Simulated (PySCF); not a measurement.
# NiCl5 (-2): ligand-field states, spin distribution

Aim: compute the ligand-field states, spin distribution of NiCl5 (-2).

Computed with PySCF 2.14.0 and routines of our own; the level stands in each step. Atoms count from 0.

## 1. The system as given

6 atoms, charge -2, states of the metal's open shell are computed; geometry from: model start, shaken.

## 2. Optimising the geometry at PBE0-D3(BJ)/def2-TZVP

What the job is given:

```
{"job": {"xc": "PBE0", "basis": "def2-TZVP", "d3": "d3bj", "grid": 1, "maxiter": 45, "solvent": "water", "kind": "geom"}, "charge": -2, "metal": "Ni", "open_shell": "d7"}
Ni     0.000020     0.004480    -0.004110
Cl    -0.013360    -0.006820     2.235130
Cl     0.000900     0.020100    -2.257380
Cl     2.240690     0.007350     0.005350
Cl    -1.123420     1.934600    -0.000440
Cl    -1.114570    -1.968720    -0.006860
```

On the command line:

```bash
OMP_NUM_THREADS=1 python lf_run.py task.json out
```

The driver reads the jobs from task.json and runs them one after another.

Log:

```text
step   0  E = -3808.89290153  max force = 0.021723
step   1  E = -3808.89660107  max force = 0.009995
step   2  E = -3808.89810284  max force = 0.004334
step   3  E = -3808.89849639  max force = 0.003129
step   4  E = -3808.89862507  max force = 0.002256
step   5  E = -3808.89867395  max force = 0.001730
step   6  E = -3808.89873374  max force = 0.001116
step   7  E = -3808.89870560  max force = 0.003017
step   8  E = -3808.89880632  max force = 0.001745
step   9  E = -3808.89878174  max force = 0.001196
step  10  E = -3808.89883990  max force = 0.000351
step  11  E = -3808.89884404  max force = 0.000343
optimisation converged
```

Wall time 8.4 min (1 thread of Intel Xeon 6975P-C, shared host); peak memory 1.4 GiB.

The steps of the relaxation:

```
step  energy from step 0 (eV)  largest force component (eV/Å)
   0                   0.0000                          1.1170
   1                  -0.1007                          0.5140
   2                  -0.1415                          0.2229
   3                  -0.1522                          0.1609
   4                  -0.1557                          0.1160
   5                  -0.1571                          0.0890
   6                  -0.1587                          0.0574
   7                  -0.1579                          0.1551
   8                  -0.1607                          0.0897
   9                  -0.1600                          0.0615
  10                  -0.1616                          0.0180
  11                  -0.1617                          0.0176
```

Distances of close pairs at the start and the end, largest changes first:

| bond | before (Å) | after (Å) | change (Å) |
| --- | --- | --- | --- |
| Ni0–Cl2 | 2.253 | 2.479 | +0.225 |
| Ni0–Cl1 | 2.239 | 2.345 | +0.105 |
| Ni0–Cl5 | 2.266 | 2.219 | -0.047 |
| Ni0–Cl3 | 2.241 | 2.222 | -0.019 |
| Ni0–Cl4 | 2.233 | 2.220 | -0.013 |

Where it ended (Å):

```xyz
6
charge -2, multiplicity 4
Ni   -0.00582   -0.00125    0.07115
Cl   -0.17349   -0.06752    2.40883
Cl    0.17747    0.05724   -2.39994
Cl    2.21513    0.00493    0.13561
Cl   -1.12025    1.91328   -0.07631
Cl   -1.10279   -1.91569   -0.16765
```

```
                         at the end point                value
  point group (found at 0.08 Å tolerance)                  C3v
rotational constants (GHz, main isotopes)  0.979, 0.762, 0.758
                                     ⟨S²⟩                3.762
```

## 3. Ligand-field states: state-averaged CASSCF in water

What the job is given:

```
{"job": {"kind": "lf", "basis": {"metal": "x2c-TZVPall", "ligand": "x2c-SVPall"}, "nevpt": true, "solvent": "water"}, "charge": -2, "metal": "Ni", "open_shell": "d7"}
Ni     0.000000     0.000000     0.000000
Cl     0.000000     0.000000     2.344607
Cl    -0.000000    -0.000000    -2.478559
Cl     2.217856     0.000011    -0.107224
Cl    -1.108937     1.920714    -0.107224
Cl    -1.108919    -1.920725    -0.107224
```

Level: state-averaged CASSCF of the metal d shell, SC-NEVPT2 on the averaged canonical orbitals, state-interaction spin-orbit coupling.

Log:

```text
basis functions 138, electrons 115, active (7e, 5o)
stage 1: DIIS on the effective Fock matrix, level shift 0.30
cycle   1  E = -3811.6245968599  dE = -3.812e+03  max|g| = 4.673e+00
cycle   2  E = -3818.2796583380  dE = -6.655e+00  max|g| = 2.520e+00
cycle   3  E = -3815.4857878269  dE =  2.794e+00  max|g| = 3.979e+00
cycle   4  E = -3822.5073424860  dE = -7.022e+00  max|g| = 5.982e-01
cycle   5  E = -3821.8350363574  dE =  6.723e-01  max|g| = 9.429e-01
cycle   6  E = -3822.7576476179  dE = -9.226e-01  max|g| = 3.133e-01
cycle   7  E = -3822.3365654841  dE =  4.211e-01  max|g| = 6.926e-01
cycle   8  E = -3822.9133732692  dE = -5.768e-01  max|g| = 2.096e-01
cycle   9  E = -3822.6483007870  dE =  2.651e-01  max|g| = 4.653e-01
cycle  10  E = -3822.8900575679  dE = -2.418e-01  max|g| = 2.114e-01
cycle  11  E = -3822.3940060316  dE =  4.961e-01  max|g| = 6.501e-01
cycle  12  E = -3822.3801614799  dE =  1.384e-02  max|g| = 6.711e-01
cycle  13  E = -3821.8936870986  dE =  4.865e-01  max|g| = 9.876e-01
cycle  14  E = -3822.0553049644  dE = -1.616e-01  max|g| = 9.241e-01
cycle  15  E = -3821.9496821786  dE =  1.056e-01  max|g| = 9.776e-01
stage 2: quasi-Newton rotations from the point of smallest gradient
cycle  17  E = -3823.0537969472  dE = -1.404e-01  max|g| = 1.815e-01
cycle  18  E = -3823.1200835954  dE = -6.629e-02  max|g| = 9.276e-02
cycle  20  E = -3823.1281967552  dE = -8.113e-03  max|g| = 1.217e-01
cycle  21  E = -3823.1353770856  dE = -7.180e-03  max|g| = 1.976e-02
cycle  22  E = -3823.1359932559  dE = -6.162e-04  max|g| = 6.157e-03
cycle  23  E = -3823.1360327722  dE = -3.952e-05  max|g| = 1.247e-03
cycle  24  E = -3823.1360363717  dE = -3.600e-06  max|g| = 2.183e-04
cycle  25  E = -3823.1360365200  dE = -1.483e-07  max|g| = 1.104e-04
cycle  26  E = -3823.1360365392  dE = -1.915e-08  max|g| = 3.219e-05
cycle  27  E = -3823.1360365403  dE = -1.171e-09  max|g| = 1.000e-05
cycle  28  E = -3823.1360365405  dE = -1.951e-10  max|g| = 3.316e-06
converged average energy = -3823.1360365405

 mult deg   label        CASSCF/cm-1   NEVPT2/cm-1
   4   1   4A2                 0.0           0.0
   2   2   2E              14518.7        5548.2
   4   1   4A1              1811.0        6936.9
   4   1   4A2              1815.5        7125.2
   4   2   4E               3448.8       10129.5
   2   2   2E              18955.9       16777.2
   2   1   2A1             20487.4       20347.7
   2   1   2A2             22950.2       21740.3
   2   2   2E              20173.9       22506.7
   2   1   2A2             19138.1       22896.9
   2   1   2A1             19039.8       23426.8
   2   2   2E              23143.1       24472.0
   4   2   4E              10500.6       25657.1
   4   1   4A2             21244.3       27433.2
   4   2   4E              22324.1       28530.0
   2   1   2A1             26477.3       30919.5
   2   1   2A2             26400.2       30966.7
   2   2   2E              28933.8       33338.1
   2   2   2E              29607.1       37704.4
   2   2   2E              30660.0       40648.3
   2   1   2A2             32508.7       40888.9
   2   1   2A1             33850.4       43658.5
   2   2   2E              34390.5       44410.3
   2   2   2E              32857.9       45455.6
   2   2   2E              44506.4       45573.6
   2   1   2A2             44707.2       47352.4
   2   1   2A1             45303.1       47682.8
   2   2   2E              36320.9       48001.8
   2   2   2E              46567.6       49636.8
   2   1   2A2             46009.7       51040.9
   2   2   2E              69596.1       68828.6
   2   1   2A1             71666.6       70397.2
   2   2   2E              71611.5       70708.7

spin-orbit levels / cm-1
      0.00  x2  4A2 0.99
     58.25  x2  4A2 0.99
   4951.08  x2  2E 0.95
   5939.58  x2  2E 0.89 4A1 0.06 4A2 0.03
   6184.18  x2  4A1 0.52 4A2 0.47
   6790.28  x2  4A1 0.61 4A2 0.38
   7492.12  x2  4A2 0.60 4A1 0.37
   8244.87  x2  4A2 0.49 4A1 0.41 2E 0.09
  10056.93  x2  4E 0.98
  10184.07  x2  4E 0.98
  10335.83  x2  4E 0.99
  10567.89  x2  4E 0.99
  16882.45  x2  2E 0.99
  16894.14  x2  2E 0.98
  20255.09  x2  2A1 0.86 2A2 0.13
  21775.53  x2  2A2 0.76 2A1 0.12 2E 0.08
  22165.77  x2  2E 0.99
  22569.22  x2  2A2 0.64 2A1 0.24 4E 0.08
  23200.01  x2  2E 0.89 2A2 0.07
  23688.86  x2  2A1 0.65 2A2 0.26 4E 0.07
  24341.50  x2  2E 0.91 2A2 0.03
  24598.17  x2  2E 0.91 4A2 0.07
  25441.39  x2  4E 0.91 2A1 0.05 2A2 0.04
  25699.37  x2  4E 0.94 2A1 0.04
  25974.03  x2  4E 0.99
  26375.70  x2  4E 0.97
  27486.81  x2  4A2 0.89 4E 0.09
  27657.57  x2  4A2 0.82 4E 0.13 2E 0.05
  28319.69  x2  4E 1.00
  28584.80  x2  4E 0.84 4A2 0.10
```

It took 9.3 s on 1 thread of Intel Xeon 6975P-C, shared host; peak memory 0.6 GiB.

In short:

| quantity | value |
| --- | --- |
| spin-orbit constant ζ | 632 cm⁻¹ |

Powder susceptibility:

```csv
T (K),χT (cm³ K/mol),μ(eff)
2,1.379,3.32
5,1.444,3.40
10,1.553,3.52
20,1.755,3.75
30,1.904,3.90
50,2.056,4.05
75,2.127,4.12
100,2.155,4.15
150,2.179,4.17
200,2.191,4.19
250,2.200,4.19
300,2.208,4.20
```

Orbitals, density, ELF and potential are computed afterwards from the orbital file.

The spin density lies nearest to Ni0 85 %.

## 4. Spin distribution: unrestricted DFT, spin states

What the job is given:

```
{"job": {"kind": "spin", "xc": "BP86"}, "charge": -2, "metal": "Ni", "open_shell": "d7"}
Ni     0.000000     0.000000     0.000000
Cl     0.000000     0.000000     2.344607
Cl    -0.000000    -0.000000    -2.478559
Cl     2.217856     0.000011    -0.107224
Cl    -1.108937     1.920714    -0.107224
Cl    -1.108919    -1.920725    -0.107224
```

With the program's defaults for keys left out, this is: unrestricted DFT energies of the spin multiplicities at one geometry, beside CASSCF and NEVPT2 of the metal shell.

Log:

```text
multiplicity 4
final grid: 71768 points
cycle   1  E = -3827.3117471758  dE =  1.452e+00  |g| = 2.214e+00  |ddm| = 1.680e+00
cycle   2  E = -3798.2640673626  dE =  2.905e+01  |g| = 6.947e+00  |ddm| = 1.624e+01
cycle   3  E = -3828.2033426801  dE = -2.994e+01  |g| = 1.486e+00  |ddm| = 1.620e+01
cycle   4  E = -3827.0922433191  dE =  1.111e+00  |g| = 1.688e+00  |ddm| = 2.494e+00
cycle   5  E = -3828.3996080428  dE = -1.307e+00  |g| = 1.402e+00  |ddm| = 2.166e+00
cycle   6  E = -3828.6066626027  dE = -2.071e-01  |g| = 1.054e+00  |ddm| = 3.591e-01
cycle   7  E = -3828.9090071900  dE = -3.023e-01  |g| = 1.288e-01  |ddm| = 5.922e-01
cycle   8  E = -3828.9103912739  dE = -1.384e-03  |g| = 1.171e-01  |ddm| = 3.880e-01
cycle   9  E = -3828.9151065752  dE = -4.715e-03  |g| = 9.576e-02  |ddm| = 2.087e-01
cycle  10  E = -3828.9180999447  dE = -2.993e-03  |g| = 1.917e-02  |ddm| = 6.740e-02
cycle  11  E = -3828.9181855158  dE = -8.557e-05  |g| = 8.113e-03  |ddm| = 1.233e-02
cycle  12  E = -3828.9182038046  dE = -1.829e-05  |g| = 3.450e-03  |ddm| = 9.588e-03
cycle  13  E = -3828.9182087099  dE = -4.905e-06  |g| = 1.069e-03  |ddm| = 5.589e-03
cycle  14  E = -3828.9182090859  dE = -3.760e-07  |g| = 1.140e-04  |ddm| = 1.212e-03
converged SCF energy = -3828.9182090859
multiplicity 2
final grid: 71768 points
cycle   1  E = -3827.4382744520  dE =  1.301e+00  |g| = 2.072e+00  |ddm| = 1.781e+00
cycle   2  E = -3799.3892521607  dE =  2.805e+01  |g| = 6.772e+00  |ddm| = 1.526e+01
cycle   3  E = -3828.1705760016  dE = -2.878e+01  |g| = 1.447e+00  |ddm| = 1.522e+01
cycle   4  E = -3827.2386804168  dE =  9.319e-01  |g| = 1.722e+00  |ddm| = 2.459e+00
cycle   5  E = -3828.6397997919  dE = -1.401e+00  |g| = 7.123e-01  |ddm| = 1.999e+00
cycle   6  E = -3828.7116298864  dE = -7.183e-02  |g| = 6.738e-01  |ddm| = 1.934e+00
cycle   7  E = -3828.8715575036  dE = -1.599e-01  |g| = 4.130e-01  |ddm| = 9.775e-01
cycle   8  E = -3828.8830581759  dE = -1.150e-02  |g| = 3.725e-01  |ddm| = 1.560e-01
cycle   9  E = -3828.8983702416  dE = -1.531e-02  |g| = 2.674e-01  |ddm| = 2.208e-01
cycle  10  E = -3828.9048839156  dE = -6.514e-03  |g| = 1.482e-01  |ddm| = 5.283e-01
cycle  11  E = -3828.9174991951  dE = -1.262e-02  |g| = 4.134e-02  |ddm| = 5.308e-01
cycle  12  E = -3828.9185429109  dE = -1.044e-03  |g| = 1.707e-02  |ddm| = 8.921e-02
cycle  13  E = -3828.9187195667  dE = -1.767e-04  |g| = 9.308e-03  |ddm| = 5.152e-02
cycle  14  E = -3828.9187800786  dE = -6.051e-05  |g| = 5.716e-03  |ddm| = 2.995e-02
cycle  15  E = -3828.9188033902  dE = -2.331e-05  |g| = 5.103e-03  |ddm| = 2.833e-02
cycle  16  E = -3828.9188086897  dE = -5.300e-06  |g| = 3.853e-03  |ddm| = 2.476e-02
cycle  17  E = -3828.9188147393  dE = -6.050e-06  |g| = 8.990e-04  |ddm| = 1.314e-02
cycle  18  E = -3828.9188150583  dE = -3.190e-07  |g| = 3.044e-04  |ddm| = 1.661e-03
converged SCF energy = -3828.9188150583
```

Wall time 15 s (1 thread of Intel Xeon 6975P-C, shared host); peak memory 0.66 GiB.

Warnings kept with the result: spin contamination in a lower multiplicity.

## 5. Spin distribution: unrestricted DFT, spin states

The job, as its differences from that of step 4:

```diff
@@ -1,2 +1,2 @@
-{"job": {"kind": "spin", "xc": "BP86"}, "charge": -2, "metal": "Ni", "open_shell": "d7"}
+{"job": {"kind": "spin", "xc": "TPSSh"}, "charge": -2, "metal": "Ni", "open_shell": "d7"}
 Ni     0.000000     0.000000     0.000000
```

Method: unrestricted DFT energies of the spin multiplicities at one geometry, beside CASSCF and NEVPT2 of the metal shell.

Log:

```text
multiplicity 4
final grid: 71768 points
cycle   1  E = -3827.5199159809  dE =  8.551e-01  |g| = 1.762e+00  |ddm| = 1.435e+00
cycle   2  E = -3801.6468965712  dE =  2.587e+01  |g| = 6.406e+00  |ddm| = 1.572e+01
cycle   3  E = -3827.2560591811  dE = -2.561e+01  |g| = 1.981e+00  |ddm| = 1.572e+01
cycle   4  E = -3828.0875771049  dE = -8.315e-01  |g| = 1.178e+00  |ddm| = 1.527e+00
cycle   5  E = -3826.8592239364  dE =  1.228e+00  |g| = 1.930e+00  |ddm| = 1.931e+00
cycle   6  E = -3827.2106212534  dE = -3.514e-01  |g| = 1.718e+00  |ddm| = 1.767e+00
cycle   7  E = -3828.4469151291  dE = -1.236e+00  |g| = 2.393e-01  |ddm| = 1.450e+00
cycle   8  E = -3828.4341618138  dE =  1.275e-02  |g| = 3.959e-01  |ddm| = 4.525e-01
cycle   9  E = -3828.4636221001  dE = -2.946e-02  |g| = 2.555e-01  |ddm| = 1.263e-01
cycle  10  E = -3828.4672699306  dE = -3.648e-03  |g| = 2.151e-01  |ddm| = 3.599e-02
cycle  11  E = -3828.4797993004  dE = -1.253e-02  |g| = 2.948e-02  |ddm| = 1.056e-01
cycle  12  E = -3828.4800793162  dE = -2.800e-04  |g| = 9.443e-03  |ddm| = 3.369e-02
cycle  13  E = -3828.4801535725  dE = -7.426e-05  |g| = 3.180e-03  |ddm| = 1.702e-02
cycle  14  E = -3828.4801947187  dE = -4.115e-05  |g| = 4.817e-03  |ddm| = 1.539e-02
cycle  15  E = -3828.4802466096  dE = -5.189e-05  |g| = 4.001e-03  |ddm| = 2.113e-02
cycle  16  E = -3828.4803166782  dE = -7.007e-05  |g| = 3.207e-03  |ddm| = 4.571e-02
cycle  17  E = -3828.4803298998  dE = -1.322e-05  |g| = 3.374e-04  |ddm| = 2.023e-02
cycle  18  E = -3828.4803304008  dE = -5.010e-07  |g| = 7.023e-04  |ddm| = 4.374e-03
converged SCF energy = -3828.4803304008
multiplicity 2
final grid: 71768 points
cycle   1  E = -3828.2184649478  dE =  1.265e-01  |g| = 9.621e-01  |ddm| = 9.359e-01
cycle   2  E = -3813.0539557166  dE =  1.516e+01  |g| = 6.631e+00  |ddm| = 1.283e+01
cycle   3  E = -3828.2171297437  dE = -1.516e+01  |g| = 1.002e+00  |ddm| = 1.278e+01
cycle   4  E = -3828.4479784979  dE = -2.308e-01  |g| = 3.248e-01  |ddm| = 3.674e-01
cycle   5  E = -3828.4737060610  dE = -2.573e-02  |g| = 7.384e-02  |ddm| = 1.464e-01
cycle   6  E = -3828.4759165503  dE = -2.210e-03  |g| = 2.697e-02  |ddm| = 1.097e-01
cycle   7  E = -3828.4762630575  dE = -3.465e-04  |g| = 1.646e-02  |ddm| = 3.827e-02
cycle   8  E = -3828.4764301221  dE = -1.671e-04  |g| = 4.336e-03  |ddm| = 2.070e-02
cycle   9  E = -3828.4765372785  dE = -1.072e-04  |g| = 4.085e-03  |ddm| = 2.750e-02
cycle  10  E = -3828.4766165922  dE = -7.931e-05  |g| = 1.814e-03  |ddm| = 3.772e-02
cycle  11  E = -3828.4766291111  dE = -1.252e-05  |g| = 1.535e-03  |ddm| = 1.076e-02
cycle  12  E = -3828.4766364200  dE = -7.309e-06  |g| = 1.438e-03  |ddm| = 5.557e-03
cycle  13  E = -3828.4765936233  dE =  4.280e-05  |g| = 1.699e-03  |ddm| = 4.073e-02
cycle  14  E = -3828.4765736273  dE =  2.000e-05  |g| = 1.059e-03  |ddm| = 4.363e-02
cycle  15  E = -3828.4765733240  dE =  3.033e-07  |g| = 5.160e-04  |ddm| = 4.872e-03
converged SCF energy = -3828.4765733240
```

Wall time 34 s (1 thread of Intel Xeon 6975P-C, shared host); peak memory 0.67 GiB.

## 6. Spin distribution: unrestricted DFT, spin states

The job, as its differences from that of step 5:

```diff
@@ -1,2 +1,2 @@
-{"job": {"kind": "spin", "xc": "TPSSh"}, "charge": -2, "metal": "Ni", "open_shell": "d7"}
+{"job": {"kind": "spin", "xc": "B3LYP"}, "charge": -2, "metal": "Ni", "open_shell": "d7"}
 Ni     0.000000     0.000000     0.000000
```

With the program's defaults for keys left out, this is: unrestricted DFT energies of the spin multiplicities at one geometry, beside CASSCF and NEVPT2 of the metal shell.

Log:

```text
multiplicity 4
final grid: 71768 points
cycle   1  E = -3828.3062528367  dE =  8.852e-02  |g| = 8.715e-01  |ddm| = 8.617e-01
cycle   2  E = -3821.5287882663  dE =  6.777e+00  |g| = 4.835e+00  |ddm| = 1.181e+01
cycle   3  E = -3828.4712955820  dE = -6.943e+00  |g| = 3.298e-01  |ddm| = 1.180e+01
cycle   4  E = -3828.4958641147  dE = -2.457e-02  |g| = 9.306e-02  |ddm| = 1.581e-01
cycle   5  E = -3828.4973289270  dE = -1.465e-03  |g| = 4.749e-02  |ddm| = 4.688e-02
cycle   6  E = -3828.4980427067  dE = -7.138e-04  |g| = 1.397e-02  |ddm| = 3.629e-02
cycle   7  E = -3828.4981434001  dE = -1.007e-04  |g| = 5.201e-03  |ddm| = 1.509e-02
cycle   8  E = -3828.4981904246  dE = -4.702e-05  |g| = 2.877e-03  |ddm| = 1.037e-02
cycle   9  E = -3828.4983072392  dE = -1.168e-04  |g| = 5.167e-03  |ddm| = 3.130e-02
cycle  10  E = -3828.4985249514  dE = -2.177e-04  |g| = 4.916e-03  |ddm| = 7.629e-02
cycle  11  E = -3828.4985955406  dE = -7.059e-05  |g| = 2.840e-03  |ddm| = 4.349e-02
cycle  12  E = -3828.4986091173  dE = -1.358e-05  |g| = 1.877e-03  |ddm| = 1.505e-02
cycle  13  E = -3828.4986160848  dE = -6.968e-06  |g| = 9.090e-04  |ddm| = 1.873e-02
cycle  14  E = -3828.4986163566  dE = -2.718e-07  |g| = 2.908e-04  |ddm| = 1.230e-03
converged SCF energy = -3828.4986163566
multiplicity 2
final grid: 71768 points
cycle   1  E = -3828.3476490285  dE =  1.754e-02  |g| = 7.349e-01  |ddm| = 8.428e-01
cycle   2  E = -3825.7448657063  dE =  2.603e+00  |g| = 3.469e+00  |ddm| = 1.757e+00
cycle   3  E = -3828.4218555864  dE = -2.677e+00  |g| = 5.107e-01  |ddm| = 1.275e+00
cycle   4  E = -3828.4935356028  dE = -7.168e-02  |g| = 2.895e-02  |ddm| = 2.847e-01
cycle   5  E = -3828.4940904914  dE = -5.549e-04  |g| = 1.615e-02  |ddm| = 6.275e-02
cycle   6  E = -3828.4944615091  dE = -3.710e-04  |g| = 1.127e-02  |ddm| = 3.805e-02
cycle   7  E = -3828.4946437508  dE = -1.822e-04  |g| = 1.025e-02  |ddm| = 1.977e-02
cycle   8  E = -3828.4951269935  dE = -4.832e-04  |g| = 8.046e-03  |ddm| = 6.585e-02
cycle   9  E = -3828.4953488241  dE = -2.218e-04  |g| = 4.777e-03  |ddm| = 7.444e-02
cycle  10  E = -3828.4953585595  dE = -9.735e-06  |g| = 2.135e-03  |ddm| = 5.498e-03
cycle  11  E = -3828.4953623509  dE = -3.791e-06  |g| = 1.103e-03  |ddm| = 4.455e-03
cycle  12  E = -3828.4953653658  dE = -3.015e-06  |g| = 7.510e-04  |ddm| = 4.533e-03
cycle  13  E = -3828.4953692221  dE = -3.856e-06  |g| = 6.161e-04  |ddm| = 5.437e-03
cycle  14  E = -3828.4953701033  dE = -8.812e-07  |g| = 6.104e-04  |ddm| = 1.248e-03
converged SCF energy = -3828.4953701033
```

Wall time 19 s (1 thread of Intel Xeon 6975P-C, shared host); peak memory 0.67 GiB.

## 7. Spin distribution: unrestricted DFT, spin states

The job, as its differences from that of step 6:

```diff
@@ -1,2 +1,2 @@
-{"job": {"kind": "spin", "xc": "B3LYP"}, "charge": -2, "metal": "Ni", "open_shell": "d7"}
+{"job": {"kind": "spin", "xc": "PBE0"}, "charge": -2, "metal": "Ni", "open_shell": "d7"}
 Ni     0.000000     0.000000     0.000000
```

Method: unrestricted DFT energies of the spin multiplicities at one geometry, beside CASSCF and NEVPT2 of the metal shell.

Log:

```text
multiplicity 4
final grid: 71768 points
cycle   1  E = -3827.3060011409  dE =  4.080e-03  |g| = 5.738e-01  |ddm| = 6.660e-01
cycle   2  E = -3826.4535008307  dE =  8.525e-01  |g| = 2.013e+00  |ddm| = 1.124e+00
cycle   3  E = -3827.3831830019  dE = -9.297e-01  |g| = 1.590e-01  |ddm| = 7.690e-01
cycle   4  E = -3827.3900133008  dE = -6.830e-03  |g| = 8.546e-02  |ddm| = 1.482e-01
cycle   5  E = -3827.3920816578  dE = -2.068e-03  |g| = 1.795e-02  |ddm| = 4.401e-02
cycle   6  E = -3827.3922238240  dE = -1.422e-04  |g| = 3.303e-03  |ddm| = 1.631e-02
cycle   7  E = -3827.3922922171  dE = -6.839e-05  |g| = 4.006e-03  |ddm| = 1.434e-02
cycle   8  E = -3827.3923602133  dE = -6.800e-05  |g| = 3.115e-03  |ddm| = 1.420e-02
cycle   9  E = -3827.3927846004  dE = -4.244e-04  |g| = 2.969e-03  |ddm| = 1.184e-01
cycle  10  E = -3827.3927715656  dE =  1.303e-05  |g| = 2.221e-03  |ddm| = 7.091e-03
cycle  11  E = -3827.3928983801  dE = -1.268e-04  |g| = 6.443e-03  |ddm| = 8.755e-02
cycle  12  E = -3827.3929126222  dE = -1.424e-05  |g| = 3.164e-03  |ddm| = 1.158e-02
cycle  13  E = -3827.3929156651  dE = -3.043e-06  |g| = 1.186e-03  |ddm| = 4.384e-03
cycle  14  E = -3827.3929169557  dE = -1.291e-06  |g| = 7.727e-04  |ddm| = 5.684e-03
cycle  15  E = -3827.3929173406  dE = -3.849e-07  |g| = 1.910e-04  |ddm| = 3.215e-03
converged SCF energy = -3827.3929173406
multiplicity 2
final grid: 71768 points
cycle   1  E = -3827.2947953344  dE = -2.186e-02  |g| = 5.647e-01  |ddm| = 7.207e-01
cycle   2  E = -3826.1119189165  dE =  1.183e+00  |g| = 2.332e+00  |ddm| = 1.238e+00
cycle   3  E = -3827.3681276675  dE = -1.256e+00  |g| = 2.164e-01  |ddm| = 8.641e-01
cycle   4  E = -3827.3826407917  dE = -1.451e-02  |g| = 6.367e-02  |ddm| = 1.787e-01
cycle   5  E = -3827.3842212341  dE = -1.580e-03  |g| = 2.678e-02  |ddm| = 5.275e-02
cycle   6  E = -3827.3848833009  dE = -6.621e-04  |g| = 1.187e-02  |ddm| = 3.653e-02
cycle   7  E = -3827.3855427347  dE = -6.594e-04  |g| = 8.429e-03  |ddm| = 4.506e-02
cycle   8  E = -3827.3869421185  dE = -1.399e-03  |g| = 6.999e-03  |ddm| = 1.592e-01
cycle   9  E = -3827.3870035821  dE = -6.146e-05  |g| = 5.924e-03  |ddm| = 3.977e-02
cycle  10  E = -3827.3870166320  dE = -1.305e-05  |g| = 2.026e-03  |ddm| = 1.180e-02
cycle  11  E = -3827.3870212235  dE = -4.591e-06  |g| = 7.314e-04  |ddm| = 5.934e-03
cycle  12  E = -3827.3870236071  dE = -2.384e-06  |g| = 4.418e-04  |ddm| = 5.358e-03
cycle  13  E = -3827.3870251028  dE = -1.496e-06  |g| = 3.668e-04  |ddm| = 3.772e-03
cycle  14  E = -3827.3870262478  dE = -1.145e-06  |g| = 3.408e-04  |ddm| = 2.862e-03
cycle  15  E = -3827.3870268523  dE = -6.045e-07  |g| = 3.442e-04  |ddm| = 1.459e-03
converged SCF energy = -3827.3870268523
```

Wall time 20 s (1 thread of Intel Xeon 6975P-C, shared host); peak memory 0.67 GiB.

[end of part 1 of 2]
